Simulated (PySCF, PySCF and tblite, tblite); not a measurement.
**C₅H₅F₃: conformers and averaged spectra**

Aim: find the conformers of C₅H₅F₃ (`C#CCCC(F)(F)F`), weigh them, and average their properties.

Programs: PySCF 2.14.0 with density-fitted response routines of our own, and tblite 0.8.0. All values are computed, except where a source is named. Atoms count from 0 throughout.

## (1) The molecule as given

13 atoms, charge 0, multiplicity 1; geometry from: MMFF94s geometry.

Bonds of the start (Å): C0–C1 1.21, C0–H8 1.06, C1–C2 1.46, C2–C3 1.54, C2–H10 1.10, C2–H9 1.10, C3–C4 1.51, C3–H11 1.08, C3–H12 1.09, C4–F5 1.35, C4–F6 1.36, C4–F7 1.35.

## (2) GFN2-xTB relaxation, conformer 1

Job settings and geometry (Å):

```
{"job": {"xc": "GFN2-xTB", "basis": "xTB", "kind": "relax"}, "charge": 0, "multiplicity": 1}
C      2.633600    -1.511300    -0.163500
C      1.588600    -1.003000     0.183900
C      0.339800    -0.399000     0.636800
C     -0.333000     0.370100    -0.517100
C     -1.627200     0.986200    -0.044900
F     -2.503700     0.052400     0.377000
F     -2.213200     1.663400    -1.069600
F     -1.414900     1.867300     0.959400
H      3.546100    -1.957500    -0.475100
H      0.525100     0.282300     1.475400
H     -0.343700    -1.179500     1.004700
H      0.334300     1.142100    -0.882200
H     -0.536300    -0.313100    -1.338100
```

Launch:

```console
OMP_NUM_THREADS=1 python ens_run.py task.json out
```

This one command runs the whole study; its stages follow in the order run.

The log of the run:

```text
step      E/eV     max force
  0    -745.43007    1.418
  1    -745.41946    3.665
  2    -745.47980    0.366
  3    -745.48778    0.266
  4    -745.49234    0.121
  5    -745.49323    0.083
  6    -745.49441    0.061
  7    -745.49460    0.031
  8    -745.49460    0.031
  9    -745.49462    0.080
 10    -745.49469    0.016
 11    -745.49471    0.009
 12    -745.49472    0.008
 13    -745.49473    0.007
 14    -745.49474    0.008
 15    -745.49475    0.007
 16    -745.49475    0.008
 17    -745.49476    0.010
 18    -745.49476    0.009
 19    -745.49477    0.006
 20    -745.49478    0.006
 21    -745.49478    0.007
 22    -745.49479    0.007
 23    -745.49479    0.007
 24    -745.49480    0.006
 25    -745.49480    0.006
 26    -745.49480    0.006
 27    -745.49480    0.006
 28    -745.49481    0.005
 29    -745.49481    0.004
```

Relaxing gained 0.065 eV and moved the atoms by 0.02 Å on average (rms).

GFN2-xTB relaxation, conformer 2:

Job settings and geometry (Å):

```
{"job": {"xc": "GFN2-xTB", "basis": "xTB", "kind": "relax"}, "charge": 0, "multiplicity": 1}
C      2.596300     0.505200    -0.363800
C      1.611700    -0.166800    -0.180000
C      0.438300    -1.008000     0.066400
C     -0.720300    -0.212200     0.674700
C     -1.409700     0.686000    -0.302700
F     -1.885900    -0.013200    -1.367000
F     -0.596100     1.658200    -0.782700
F     -2.460300     1.301200     0.279100
H      3.451700     1.111200    -0.537400
H      0.701600    -1.817200     0.751300
H      0.107900    -1.481200    -0.873500
H     -1.464600    -0.934000     1.068700
H     -0.374800     0.371100     1.549100
```

The log of the run:

```text
step      E/eV     max force
  0    -745.39986    1.341
  1    -745.43059    1.619
  2    -745.42968    1.848
  3    -745.45470    0.284
  4    -745.45818    0.159
  5    -745.46070    0.144
  6    -745.46187    0.115
  7    -745.46296    0.061
  8    -745.46326    0.037
  9    -745.46326    0.037
 10    -745.46333    0.053
 11    -745.46357    0.051
 12    -745.46365    0.024
 13    -745.46374    0.036
 14    -745.46385    0.040
 15    -745.46395    0.039
 16    -745.46404    0.027
 17    -745.46412    0.030
 18    -745.46421    0.037
 19    -745.46431    0.031
 20    -745.46443    0.032
 21    -745.46456    0.035
 22    -745.46470    0.043
 23    -745.46484    0.042
 24    -745.46496    0.030
 25    -745.46506    0.021
 26    -745.46512    0.016
 27    -745.46516    0.017
 28    -745.46520    0.018
 29    -745.46522    0.016
 30    -745.46525    0.014
 31    -745.46527    0.015
 32    -745.46530    0.015
 33    -745.46532    0.015
 34    -745.46535    0.013
 35    -745.46537    0.014
 36    -745.46538    0.011
 37    -745.46540    0.012
 38    -745.46543    0.015
 39    -745.46547    0.027
 40    -745.46554    0.037
 41    -745.46564    0.033
 42    -745.46572    0.021
 43    -745.46579    0.021
 44    -745.46585    0.023
 45    -745.46591    0.025
 46    -745.46596    0.017
 47    -745.46600    0.017
 48    -745.46603    0.015
 49    -745.46606    0.021
 50    -745.46610    0.018
 51    -745.46613    0.013
 52    -745.46615    0.011
 53    -745.46617    0.018
 54    -745.46620    0.020
 55    -745.46623    0.017
 56    -745.46627    0.019
 57    -745.46629    0.018
 58    -745.46632    0.017
 59    -745.46634    0.015
 60    -745.46636    0.010
 61    -745.46637    0.011
 62    -745.46638    0.011
 63    -745.46640    0.011
 64    -745.46641    0.007
 65    -745.46641    0.007
 66    -745.46642    0.007
 67    -745.46643    0.012
 68    -745.46644    0.016
 69    -745.46647    0.014
 70    -745.46649    0.015
 71    -745.46652    0.016
 72    -745.46655    0.018
 73    -745.46658    0.021
 74    -745.46661    0.014
 75    -745.46662    0.008
 76    -745.46663    0.008
 77    -745.46663    0.021
 78    -745.46664    0.013
 79    -745.46665    0.013
 80    -745.46666    0.005
 81    -745.46666    0.004
 82    -745.46666    0.007
 83    -745.46667    0.007
 84    -745.46667    0.004
```

Gain 0.067 eV; displacement 0.09 Å root mean square.

## (3) DFT optimisation, start 1: PBE0-D3(BJ)/def2-SVP

Job settings and geometry (Å):

```
{"job": {"kind": "geom", "xc": "PBE0", "basis": "def2-SVP", "d3": "d3bj", "grid": 1, "maxiter": 40}, "charge": 0, "multiplicity": 1}
C      2.617138    -1.502947    -0.163422
C      1.591448    -1.011527     0.206117
C      0.347013    -0.408430     0.639388
C     -0.316888     0.354685    -0.513509
C     -1.616109     0.986899    -0.061597
F     -2.504817     0.080780     0.375748
F     -2.218435     1.662865    -1.052791
F     -1.441185     1.860116     0.942923
H      3.518442    -1.939630    -0.474302
H      0.551454     0.276878     1.467040
H     -0.324773    -1.193234     0.998851
H      0.335156     1.152377    -0.874710
H     -0.542832    -0.318345    -1.342908
```

The log of the run:

```text
step      E/eV     max force
  0    -13391.82356   1.2844
  1    -13391.87131   0.3149
  2    -13391.87378   0.0620
  3    -13391.87375   0.0463
  4    -13391.87389   0.0195
```

It took 31 s on 1 thread of Intel Xeon 6975P-C, shared host; peak memory 0.51 GiB.

The energy fell by 0.050 eV, and the atoms moved 0.03 Å (root mean square).

## (4) DFT optimisation, start 2: PBE0-D3(BJ)/def2-SVP

Job settings and geometry (Å):

```
{"job": {"kind": "geom", "xc": "PBE0", "basis": "def2-SVP", "d3": "d3bj", "grid": 1, "maxiter": 40}, "charge": 0, "multiplicity": 1}
C      2.515900     0.514552    -0.416625
C      1.579936    -0.194890    -0.192138
C      0.438066    -1.040988     0.096575
C     -0.723515    -0.246627     0.707575
C     -1.355389     0.701241    -0.293145
F     -1.734623     0.077726    -1.420368
F     -0.554302     1.706917    -0.662398
F     -2.465875     1.270808     0.211803
H      3.337593     1.131818    -0.624769
H      0.742654    -1.816433     0.804395
H      0.108027    -1.527966    -0.825631
H     -1.510634    -0.925849     1.041472
H     -0.382226     0.350178     1.555526
```

The log of the run:

```text
step      E/eV     max force
  0    -13391.76551   1.2257
  1    -13391.82686   0.3004
  2    -13391.82993   0.1322
  3    -13391.82968   0.2252
  4    -13391.83039   0.1590
  5    -13391.83079   0.1145
  6    -13391.83108   0.0163
```

It took 47 s on 1 thread of Intel Xeon 6975P-C, shared host; peak memory 0.52 GiB.

Gain 0.066 eV; displacement 0.09 Å root mean square.

## (5) Shieldings, conformer 1: PBE0/pcSseg-1

Job settings and geometry (Å):

```
{"job": {"xc": "PBE0", "basis": "pcSseg-1", "kind": "nmr", "pop": true}, "charge": 0, "multiplicity": 1}
C      2.645637    -1.504867    -0.160816
C      1.600143    -1.018996     0.207525
C      0.341034    -0.420837     0.627132
C     -0.339161     0.355711    -0.498609
C     -1.625262     1.002709    -0.058036
F     -2.500901     0.099966     0.399794
F     -2.207847     1.650388    -1.068542
F     -1.421881     1.888356     0.925478
H      3.574799    -1.939532    -0.479677
H      0.521962     0.252765     1.481191
H     -0.338255    -1.208894     0.992155
H      0.318803     1.151276    -0.876987
H     -0.573459    -0.307559    -1.343781
```

The log of the run:

```text
coarse grid: 11792 points
cycle   1  E = -492.2529302449  dE =  1.185e+00  |g| = 8.900e-01  |ddm| = 3.440e+00
cycle   2  E = -492.1466969651  dE =  1.062e-01  |g| = 1.257e+00  |ddm| = 1.227e+00
cycle   3  E = -492.3906406616  dE = -2.439e-01  |g| = 7.992e-02  |ddm| = 6.578e-01
cycle   4  E = -492.3915477404  dE = -9.071e-04  |g| = 4.816e-02  |ddm| = 9.786e-02
cycle   5  E = -492.3919592238  dE = -4.115e-04  |g| = 2.518e-02  |ddm| = 4.485e-02
cycle   6  E = -492.3921092921  dE = -1.501e-04  |g| = 3.800e-03  |ddm| = 1.882e-02
cycle   7  E = -492.3921126768  dE = -3.385e-06  |g| = 7.023e-04  |ddm| = 3.152e-03
final grid: 117712 points
cycle   8  E = -492.4593765826  dE = -4.170e-05  |g| = 7.152e-03  |ddm| = 3.375e-02
cycle   9  E = -492.4593708453  dE =  5.737e-06  |g| = 9.369e-03  |ddm| = 1.181e-02
cycle  10  E = -492.4593874787  dE = -1.663e-05  |g| = 1.274e-03  |ddm| = 6.232e-03
cycle  11  E = -492.4593877751  dE = -2.964e-07  |g| = 5.626e-04  |ddm| = 1.177e-03
cycle  12  E = -492.4593878480  dE = -7.285e-08  |g| = 1.647e-04  |ddm| = 4.474e-04
cycle  13  E = -492.4593878536  dE = -5.677e-09  |g| = 2.573e-05  |ddm| = 1.160e-04
cycle  14  E = -492.4593878538  dE = -1.356e-10  |g| = 6.593e-06  |ddm| = 2.204e-05
converged SCF energy = -492.4593878538

GIAO shielding tensors (ppm)
atom      isotropic    diamagn.    paramagn.     s11        s22        s33       span
  0 C      108.299     257.904    -149.605     34.037     35.709    255.152    221.115
  1 C      100.359     258.120    -157.761      0.507      4.328    296.242    295.734
  2 C      170.408     249.879     -79.471    157.202    170.865    183.157     25.955
  3 C      147.875     250.372    -102.497    128.290    143.080    172.255     43.965
  4 C       53.685     243.581    -189.895     51.227     52.101     57.729      6.502
  5 F      265.411     473.613    -208.202    175.166    276.100    344.966    169.800
  6 F      254.544     470.489    -215.945    168.006    254.718    340.907    172.901
  7 F      265.203     473.541    -208.338    174.690    274.448    346.470    171.780
  8 H       29.360      32.602      -3.242     24.223     24.245     39.612     15.389
  9 H       28.899      28.156       0.743     22.944     29.896     33.857     10.913
 10 H       28.890      28.099       0.791     22.915     29.832     33.922     11.007
 11 H       29.242      30.133      -0.890     25.084     29.557     33.086      8.002
 12 H       29.220      30.112      -0.892     25.062     29.501     33.096      8.034
```

Run time: 14 s. Hardware: 1 thread of Intel Xeon 6975P-C, shared host; peak memory 0.96 GiB.

In short: HOMO -8.06 eV, LUMO 0.89 eV; dipole 1.63 D.

## (6) Single-point energy, conformer 1: PBE0/def2-TZVP

The job, as its differences from that of step 5:

```diff
@@ -1,2 +1,2 @@
-{"job": {"xc": "PBE0", "basis": "pcSseg-1", "kind": "nmr", "pop": true}, "charge": 0, "multiplicity": 1}
+{"job": {"xc": "PBE0", "basis": "def2-TZVP", "kind": "sp"}, "charge": 0, "multiplicity": 1}
 C      2.645637    -1.504867    -0.160816
```

The log of the run:

```text
coarse grid: 11792 points
cycle   1  E = -492.5623268270  dE =  1.189e+00  |g| = 9.196e-01  |ddm| = 3.775e+00
cycle   2  E = -492.4403686472  dE =  1.220e-01  |g| = 1.321e+00  |ddm| = 1.247e+00
cycle   3  E = -492.7043743829  dE = -2.640e-01  |g| = 8.353e-02  |ddm| = 7.160e-01
cycle   4  E = -492.7053766873  dE = -1.002e-03  |g| = 4.956e-02  |ddm| = 1.165e-01
cycle   5  E = -492.7058082573  dE = -4.316e-04  |g| = 2.598e-02  |ddm| = 4.612e-02
cycle   6  E = -492.7059669399  dE = -1.587e-04  |g| = 4.149e-03  |ddm| = 1.605e-02
cycle   7  E = -492.7059709563  dE = -4.016e-06  |g| = 7.668e-04  |ddm| = 3.667e-03
final grid: 117712 points
cycle   8  E = -492.7060667331  dE = -8.800e-05  |g| = 6.438e-03  |ddm| = 1.063e-01
cycle   9  E = -492.7060637292  dE =  3.004e-06  |g| = 7.677e-03  |ddm| = 1.188e-02
cycle  10  E = -492.7060755566  dE = -1.183e-05  |g| = 1.225e-03  |ddm| = 6.579e-03
cycle  11  E = -492.7060757644  dE = -2.078e-07  |g| = 6.010e-04  |ddm| = 1.102e-03
cycle  12  E = -492.7060758405  dE = -7.606e-08  |g| = 2.320e-04  |ddm| = 4.282e-04
cycle  13  E = -492.7060758524  dE = -1.194e-08  |g| = 2.973e-05  |ddm| = 1.605e-04
cycle  14  E = -492.7060758526  dE = -1.697e-10  |g| = 8.982e-06  |ddm| = 2.969e-05
converged SCF energy = -492.7060758526
```

Run time: 19 s. Hardware: 1 thread of Intel Xeon 6975P-C, shared host; peak memory 1 GiB.

Key values: HOMO -8.03 eV, LUMO 0.77 eV; dipole 1.58 D.

## (7) Shieldings, conformer 2: PBE0/pcSseg-1

Job settings and geometry (Å):

```
{"job": {"xc": "PBE0", "basis": "pcSseg-1", "kind": "nmr", "pop": false}, "charge": 0, "multiplicity": 1}
C      2.620997     0.487971    -0.387056
C      1.633349    -0.181146    -0.184528
C      0.449705    -0.990067     0.077759
C     -0.730256    -0.224255     0.676652
C     -1.426008     0.695115    -0.294292
F     -1.866721     0.024841    -1.368588
F     -0.634247     1.673158    -0.733951
F     -2.488023     1.267213     0.282403
H      3.492827     1.087288    -0.574770
H      0.724149    -1.800187     0.773021
H      0.125775    -1.484807    -0.853369
H     -1.492203    -0.934567     1.029690
H     -0.413733     0.379930     1.539302
```

The log of the run:

```text
coarse grid: 11792 points
cycle   1  E = -492.2497450739  dE =  1.182e+00  |g| = 8.893e-01  |ddm| = 3.320e+00
cycle   2  E = -492.1465645433  dE =  1.032e-01  |g| = 1.251e+00  |ddm| = 1.197e+00
cycle   3  E = -492.3869428488  dE = -2.404e-01  |g| = 9.325e-02  |ddm| = 6.400e-01
cycle   4  E = -492.3880343456  dE = -1.091e-03  |g| = 6.244e-02  |ddm| = 1.113e-01
cycle   5  E = -492.3888222209  dE = -7.879e-04  |g| = 2.695e-02  |ddm| = 5.298e-02
cycle   6  E = -492.3889943355  dE = -1.721e-04  |g| = 2.992e-03  |ddm| = 1.957e-02
cycle   7  E = -492.3889962747  dE = -1.939e-06  |g| = 7.623e-04  |ddm| = 2.674e-03
final grid: 117712 points
cycle   8  E = -492.4572351520  dE = -4.406e-05  |g| = 7.298e-03  |ddm| = 3.462e-02
cycle   9  E = -492.4572281035  dE =  7.049e-06  |g| = 9.790e-03  |ddm| = 1.212e-02
cycle  10  E = -492.4572463983  dE = -1.829e-05  |g| = 1.484e-03  |ddm| = 6.502e-03
cycle  11  E = -492.4572468332  dE = -4.349e-07  |g| = 5.854e-04  |ddm| = 1.276e-03
cycle  12  E = -492.4572469131  dE = -7.986e-08  |g| = 1.609e-04  |ddm| = 4.527e-04
cycle  13  E = -492.4572469182  dE = -5.139e-09  |g| = 2.341e-05  |ddm| = 1.138e-04
cycle  14  E = -492.4572469183  dE = -1.062e-10  |g| = 6.979e-06  |ddm| = 2.155e-05
converged SCF energy = -492.4572469183

GIAO shielding tensors (ppm)
atom      isotropic    diamagn.    paramagn.     s11        s22        s33       span
  0 C      107.608     258.469    -150.861     33.417     36.232    253.176    219.759
  1 C      100.288     262.554    -162.267     -0.052      6.078    294.837    294.888
  2 C      170.291     246.254     -75.963    159.641    169.135    182.097     22.456
  3 C      149.134     250.543    -101.409    137.933    146.347    163.122     25.188
  4 C       53.051     241.514    -188.463     50.458     52.244     56.451      5.993
  5 F      265.702     473.898    -208.196    173.935    274.158    349.013    175.077
  6 F      257.045     475.378    -218.334    174.443    265.694    330.997    156.554
  7 F      252.007     470.583    -218.576    165.526    249.600    340.894    175.369
  8 H       29.321      32.964      -3.644     24.068     24.371     39.523     15.455
  9 H       28.984      26.960       2.024     23.017     27.989     35.947     12.930
 10 H       28.760      27.996       0.765     24.318     27.996     33.968      9.651
 11 H       29.506      29.336       0.170     24.869     28.783     34.865      9.996
 12 H       29.275      29.661      -0.386     25.537     28.638     33.650      8.112
```

Run time: 16 s. Hardware: 1 thread of Intel Xeon 6975P-C, shared host; peak memory 0.95 GiB.

Key values: HOMO -7.92 eV, LUMO 0.75 eV; dipole 2.21 D.

## (8) Single-point energy, conformer 2: PBE0/def2-TZVP

The job, as its differences from that of step 7:

```diff
@@ -1,2 +1,2 @@
-{"job": {"xc": "PBE0", "basis": "pcSseg-1", "kind": "nmr", "pop": false}, "charge": 0, "multiplicity": 1}
+{"job": {"xc": "PBE0", "basis": "def2-TZVP", "kind": "sp"}, "charge": 0, "multiplicity": 1}
 C      2.620997     0.487971    -0.387056
```

The log of the run:

```text
coarse grid: 11792 points
cycle   1  E = -492.5586805009  dE =  1.187e+00  |g| = 9.191e-01  |ddm| = 4.115e+00
cycle   2  E = -492.4406949380  dE =  1.180e-01  |g| = 1.314e+00  |ddm| = 1.384e+00
cycle   3  E = -492.7003613720  dE = -2.597e-01  |g| = 9.580e-02  |ddm| = 8.017e-01
cycle   4  E = -492.7014986273  dE = -1.137e-03  |g| = 6.421e-02  |ddm| = 1.211e-01
cycle   5  E = -492.7022980412  dE = -7.994e-04  |g| = 2.961e-02  |ddm| = 5.251e-02
cycle   6  E = -492.7025055522  dE = -2.075e-04  |g| = 3.229e-03  |ddm| = 1.794e-02
cycle   7  E = -492.7025078160  dE = -2.264e-06  |g| = 7.503e-04  |ddm| = 3.076e-03
final grid: 117712 points
cycle   8  E = -492.7035366507  dE = -9.088e-05  |g| = 6.559e-03  |ddm| = 1.139e-01
cycle   9  E = -492.7035324955  dE =  4.155e-06  |g| = 8.092e-03  |ddm| = 1.199e-02
cycle  10  E = -492.7035456716  dE = -1.318e-05  |g| = 1.521e-03  |ddm| = 6.641e-03
cycle  11  E = -492.7035460522  dE = -3.806e-07  |g| = 7.035e-04  |ddm| = 1.259e-03
cycle  12  E = -492.7035461642  dE = -1.121e-07  |g| = 2.127e-04  |ddm| = 4.901e-04
cycle  13  E = -492.7035461734  dE = -9.156e-09  |g| = 2.942e-05  |ddm| = 1.585e-04
cycle  14  E = -492.7035461735  dE = -1.601e-10  |g| = 8.424e-06  |ddm| = 3.400e-05
converged SCF energy = -492.7035461735
```

Run time: 18 s. Hardware: 1 thread of Intel Xeon 6975P-C, shared host; peak memory 1 GiB.

This run: HOMO -7.90 eV, LUMO 0.63 eV; dipole 2.23 D.

## (9) Couplings, conformer 1: B3LYP/pcJ-1+pcSseg-1

Job settings and geometry (Å):

```
{"job": {"xc": "B3LYP", "basis": {"default": "pcSseg-1", "H": "pcJ-1", "F": "pcJ-1"}, "nuclei": ["H", "F", "P", "Si", "B"], "kind": "j"}, "charge": 0, "multiplicity": 1}
C      2.645637    -1.504867    -0.160816
C      1.600143    -1.018996     0.207525
C      0.341034    -0.420837     0.627132
C     -0.339161     0.355711    -0.498609
C     -1.625262     1.002709    -0.058036
F     -2.500901     0.099966     0.399794
F     -2.207847     1.650388    -1.068542
F     -1.421881     1.888356     0.925478
H      3.574799    -1.939532    -0.479677
H      0.521962     0.252765     1.481191
H     -0.338255    -1.208894     0.992155
H      0.318803     1.151276    -0.876987
H     -0.573459    -0.307559    -1.343781
```

The log of the run:

```text
coarse grid: 11792 points
cycle   1  E = -492.7843116027  dE =  1.123e+00  |g| = 9.462e-01  |ddm| = 3.456e+00
cycle   2  E = -492.6286232631  dE =  1.557e-01  |g| = 1.427e+00  |ddm| = 1.280e+00
cycle   3  E = -492.9359063799  dE = -3.073e-01  |g| = 9.408e-02  |ddm| = 7.422e-01
cycle   4  E = -492.9372242891  dE = -1.318e-03  |g| = 5.590e-02  |ddm| = 1.104e-01
cycle   5  E = -492.9377526236  dE = -5.283e-04  |g| = 3.063e-02  |ddm| = 5.224e-02
cycle   6  E = -492.9379752981  dE = -2.227e-04  |g| = 4.810e-03  |ddm| = 2.157e-02
cycle   7  E = -492.9379806941  dE = -5.396e-06  |g| = 9.444e-04  |ddm| = 3.821e-03
final grid: 117712 points
cycle   8  E = -493.0082988791  dE = -1.310e-04  |g| = 7.419e-03  |ddm| = 2.400e-02
cycle   9  E = -493.0082902782  dE =  8.601e-06  |g| = 1.039e-02  |ddm| = 1.095e-02
cycle  10  E = -493.0083081364  dE = -1.786e-05  |g| = 9.822e-04  |ddm| = 6.450e-03
cycle  11  E = -493.0083082345  dE = -9.817e-08  |g| = 6.986e-04  |ddm| = 1.033e-03
cycle  12  E = -493.0083083421  dE = -1.075e-07  |g| = 2.368e-04  |ddm| = 5.409e-04
cycle  13  E = -493.0083083554  dE = -1.328e-08  |g| = 2.214e-05  |ddm| = 1.674e-04
cycle  14  E = -493.0083083555  dE = -9.345e-11  |g| = 6.166e-06  |ddm| = 2.112e-05
converged SCF energy = -493.0083083555

Indirect spin-spin couplings (Hz)
  i      j    bonds     total        FC       PSO       DSO        SD
  5 F    6 F    2     65.739    40.766   -23.779    -0.414    49.166
  5 F    7 F    2     54.523    40.549   -34.145    -0.343    48.461
  5 F    8 H    6     -0.272    -0.192     0.558    -0.662     0.024
  5 F    9 H    4     -0.151    -0.465     0.735    -0.194    -0.227
  5 F   10 H    4      0.457     0.691    -1.474     1.449    -0.208
  5 F   11 H    3     26.257    27.310     1.038    -2.094     0.002
  5 F   12 H    3      0.844     0.533     0.584     0.088    -0.361
  6 F    7 F    2     65.790    41.165   -24.035    -0.416    49.077
  6 F    8 H    6     -0.464    -0.489     0.581    -0.633     0.077
  6 F    9 H    4     -2.026    -1.478     0.836    -1.315    -0.069
  6 F   10 H    4     -1.967    -1.450     0.850    -1.288    -0.079
  6 F   11 H    3      1.177     1.493    -0.014     0.196    -0.499
  6 F   12 H    3      1.951     2.319    -0.088     0.253    -0.533
  7 F    8 H    6     -0.277    -0.195     0.547    -0.650     0.021
  7 F    9 H    4      0.357     0.538    -1.412     1.452    -0.220
  7 F   11 H    3      1.499     1.231     0.519     0.154    -0.405
  7 F   12 H    3     26.333    27.381     1.044    -2.090    -0.002
  8 H    9 H    4     -4.352    -4.123     1.189    -1.418         -
  8 H   10 H    4     -4.325    -4.096     1.194    -1.424         -
  9 H   10 H    2    -19.269   -19.311     1.610    -1.568         -
  9 H   11 H    3      4.202     4.221     0.065    -0.084         -
  9 H   12 H    3     15.623    15.947     2.186    -2.511         -
 10 H   11 H    3     15.548    15.872     2.188    -2.513         -
 10 H   12 H    3      4.768     4.775     0.004    -0.011         -
 11 H   12 H    2    -16.003   -16.072     1.538    -1.469         -
```

It took 32 s on 1 thread of Intel Xeon 6975P-C, shared host; peak memory 0.91 GiB.

This run: HOMO -7.80 eV, LUMO 0.64 eV; dipole 1.63 D.

(Continued in part 2 of 2.)
